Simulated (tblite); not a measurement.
**CH3FMoS2 (SMILES [CH3][Mo]([F])(=[S])=[S]): GFN1-xTB**

What is the energy difference between two shapes of CH3FMoS2 at GFN1-xTB? 

The results are computed with tblite 0.8.0.

8 further runs of the same task are left out: 8 set aside as unsound or not needed.

### 1 The structure to begin with

The species is CH3FMoS2 (8 atoms), meant as a singlet with charge 0. SMILES: `[CH3][Mo]([F])(=[S])=[S]`. The shape was relaxed beforehand at GFN1-xTB.

Bond lengths: C1–Mo2 2.146 Å, Mo2–F3 1.742 Å, Mo2–S4 2.130 Å, Mo2–S5 2.130 Å, C1–H6 1.096 Å, C1–H7 1.096 Å, C1–H8 1.091 Å. Some angles: C1–Mo2–F3 104.9°, C1–Mo2–S4 104.1°, C1–Mo2–S5 104.1°, F3–Mo2–S4 115.0°, F3–Mo2–S5 115.0°, S4–Mo2–S5 112.2°, Mo2–C1–H6 109.6°, Mo2–C1–H7 109.6°, Mo2–C1–H8 116.5°, H6–C1–H7 107.3°.

### 2 The harmonic vibrations at GFN1-xTB

Contents of start.xyz:

```xyz
8
start geometry
C     -0.922394    -0.071687     0.584375
Mo     0.919021    -0.013236    -0.516884
F      1.881095    -1.302405     0.152790
S      0.323011    -0.294588    -2.542048
S      1.672993     1.947312    -0.165539
H     -1.391683    -1.054381     0.463404
H     -0.715435     0.060672     1.652208
H     -1.674607     0.671114     0.315593
```

Contents of xtb_job.py:

```python
# GFN1-xTB harmonic vibrations
import json
import numpy as np
from tblite.interface import Calculator
from tblite.interface import symbols_to_numbers
from ase.data import atomic_masses

symbols = list(map(str, np.loadtxt("start.xyz", skiprows=2, usecols=0, dtype=str, ndmin=1)))
numbers = np.array(symbols_to_numbers(symbols))
positions = np.loadtxt("start.xyz", skiprows=2, usecols=(1, 2, 3), ndmin=2) / 0.5291772

calc = Calculator("GFN1-xTB", numbers, positions, charge=0, uhf=0)
calc.set("verbosity", 0)
calc.set("accuracy", 0.01)
sp = calc.singlepoint()
h = 0.005  # bohr
n = positions.size
H, D = np.zeros((n, n)), np.zeros((n, 3))
for a in range(n):
    g, d = [], []
    for sign in (1, -1):
        x = positions.ravel().copy()
        x[a] += sign * h
        calc.update(x.reshape(-1, 3))
        y = calc.singlepoint()
        g.append(y.get('gradient').ravel())
        d.append(y.get('dipole'))
    H[a], D[a] = (g[0] - g[1]) / (2 * h), (d[0] - d[1]) / (2 * h)
mass = np.repeat(atomic_masses[numbers], 3)
H = (H + H.T) / 2 / np.sqrt(np.outer(mass, mass))
# project out translations and rotations
com = positions - atomic_masses[numbers] @ positions / atomic_masses[numbers].sum()
T = [np.tile(v, len(numbers)) for v in np.eye(3)] + [np.cross(com, v).ravel() for v in np.eye(3)]
U, sv, _ = np.linalg.svd((np.array(T) * np.sqrt(mass)).T)
Q = U[:, (sv > 1e-3 * sv.max()).sum():]
w, V = np.linalg.eigh(Q.T @ H @ Q)
freq = np.sign(w) * np.sqrt(np.abs(w)) * 5140.487
inten = (((Q @ V).T / np.sqrt(mass)) @ D) ** 2
inten = inten.sum(axis=1) * 974.88
print(f"E = {sp.get('energy'):.8f} Eh, max gradient {np.abs(sp.get('gradient')).max():.2e} Eh/bohr")
print("mode   frequency/cm^-1   IR/(km/mol)")
for i, (v, s) in enumerate(zip(freq, inten), 1):
    print(f"{i:4d} {v:14.2f} {s:14.3f}")
zpe = freq[freq > 0].sum() / 2 / 219474.63
print(f"imaginary modes: {(freq < -10).sum()}, zero-point energy {zpe:.6f} Eh = {zpe * 27.211386:.4f} eV")
out = {k: np.asarray(sp.get(k)).tolist() for k in ("energy", "gradient", "charges", "dipole", "orbital-energies", "orbital-occupations")}
out.update(symbols=symbols, positions=(positions * 0.529177210903).tolist(), frequencies=freq.tolist(), intensities=inten.tolist(), zpe=zpe)
json.dump(out, open("results.json", "w"))
```

The run is started by

```bash
$ python xtb_job.py
```

Log:

```text
E = -18.42450170 Eh, max gradient 2.58e-05 Eh/bohr
mode   frequency/cm^-1   IR/(km/mol)
   1          92.82          0.351
   2         129.34         15.035
   3         138.46         12.500
   4         148.79          7.748
   5         149.83          1.458
   6         168.72          3.037
   7         461.68         36.316
   8         540.77         22.924
   9         588.39         12.288
  10         623.93          3.689
  11         637.98        114.694
  12         667.14         64.008
  13        1243.37          0.262
  14        1432.25         19.821
  15        1441.85         16.178
  16        2958.61          4.170
  17        2995.26          8.547
  18        3036.91          5.084
imaginary modes: 0, zero-point energy 0.039768 Eh = 1.0821 eV
```

Run time: 1.5 s. Hardware: 1 thread of Intel Xeon at 2.50GHz (Skylake/Cascade Lake), shared host.

### 3 The distorted shape: energy and gradient at GFN1-xTB

Contents of script.py:

```python
import json
import numpy as np
from ase import Atoms
from ase.units import Bohr
from tblite.ase import TBLite
from ase.units import kJ, mol as mol_
from ase.units import Debye

system = Atoms(["C", "Mo", "F", "S", "S", "H", "H", "H"], positions=Bohr * np.array([
    [-3.453983, -0.151649, 2.090853],
    [1.635747, -0.061794, -0.884581],
    [3.749406, -2.562469, 0.273821],
    [0.530824, -0.483203, -4.652128],
    [2.990492, 3.604086, -0.320309],
    [-4.301525, -2.015297, 1.795867],
    [-2.996669, 0.133700, 4.087916],
    [-4.766587, 1.308732, 1.469700],
]))
start = system.get_positions()

system.calc = TBLite(method="GFN1-xTB", accuracy=0.1, spin_polarization=1.0)
print(f"Potential energy: {system.get_potential_energy() / (kJ / mol_):.6f} kJ/mol")
print(f"Dipole: {np.linalg.norm(system.get_dipole_moment()) / Debye:.4f} D")
for a, q in zip(system, system.get_charges()):
    print(f"{a.symbol}{a.index + 1} {q:+.4f}")
print("Forces (eV/angstrom):")
for a, F in zip(system, system.get_forces()):
    print(f"{a.symbol:<2} {F[0]:11.6f} {F[1]:11.6f} {F[2]:11.6f}")
json.dump(dict(energy=system.get_potential_energy(), forces=system.get_forces().tolist(), dipole=system.get_dipole_moment().tolist(), charges=system.get_charges().tolist(),
               symbols=system.get_chemical_symbols(), start=start.tolist(), final=system.positions.tolist()), open("results.json", "w"))
```

The run is started by

```bash
$ python script.py
```

Log:

```text
------------------------------------------------------------
  cycle        total energy    energy error   density error
------------------------------------------------------------
      1     -17.73005832655  -1.7854374E+01   7.4108860E-01
      2     -17.51269741654   2.1736091E-01   5.7769362E-01
      3     -18.27609170831  -7.6339429E-01   2.8775268E-01
      4     -18.31509758320  -3.9005875E-02   1.2865585E-01
      5     -18.35148289870  -3.6385315E-02   4.8959031E-02
      6     -18.35944417339  -7.9612747E-03   2.7871191E-02
      7     -18.35998705473  -5.4288134E-04   2.2510211E-02
      8     -18.36090021151  -9.1315678E-04   2.4636966E-03
      9     -18.36090840239  -8.1908722E-06   5.7066296E-05
     10     -18.36090839918   3.2098981E-09   5.8035300E-05
     11     -18.36090840332  -4.1448267E-09   4.0851795E-05
     12     -18.36090840928  -5.9554104E-09   1.8717850E-06
------------------------------------------------------------

 total:                                   0.035 sec
Potential energy: -48206.558396 kJ/mol
Dipole: 2.7230 D
C1 -0.2075
Mo2 +0.9954
F3 -0.3977
S4 -0.2573
S5 -0.2573
H6 +0.0415
H7 +0.0415
H8 +0.0415
Forces (eV/angstrom):
C     1.003641   -0.114094   -0.458506
Mo   -0.777093   -2.061182    2.383210
F    -0.929056    1.011806   -0.426207
S    -0.467483   -0.271763   -1.362617
S     0.500345    1.336404    0.341076
H     0.274620    0.237937   -0.010505
H     0.083527   -0.077367   -0.345087
H     0.311499   -0.061740   -0.121365
```

Run time: 0.46 s. Hardware: 1 thread of Intel Xeon at 2.50GHz (Skylake/Cascade Lake), shared host.

### 4 Results

At GFN1-xTB:

| quantity | value |
| --- | --- |
| first shape: total energy | -18.42450 Eh |
| first shape: dipole moment | 3.68 D |
| first shape: HOMO energy | -11.53 eV |
| first shape: LUMO energy | -9.04 eV |
| first shape: HOMO–LUMO gap | 2.49 eV |
| first shape: largest force on an atom | 0.001 eV/Å |
| first shape: lowest harmonic wavenumber | 93 cm⁻¹ |
| first shape: highest harmonic wavenumber | 3037 cm⁻¹ |
| first shape: zero-point energy | 104.4 kJ/mol |
| distorted shape: total energy | -18.36091 Eh |
| distorted shape: dipole moment | 2.72 D |
| distorted shape: largest force on an atom | 3.245 eV/Å |
| energy change with the atoms displaced | 1.730 eV |

With the atoms displaced the energy rises by 1.73 eV (40 kcal/mol). All 18 modes (first shape) are real, so the shape is a minimum at this level. Mulliken charges (first shape) run from -0.40 on F3 to +1.05 on Mo2.
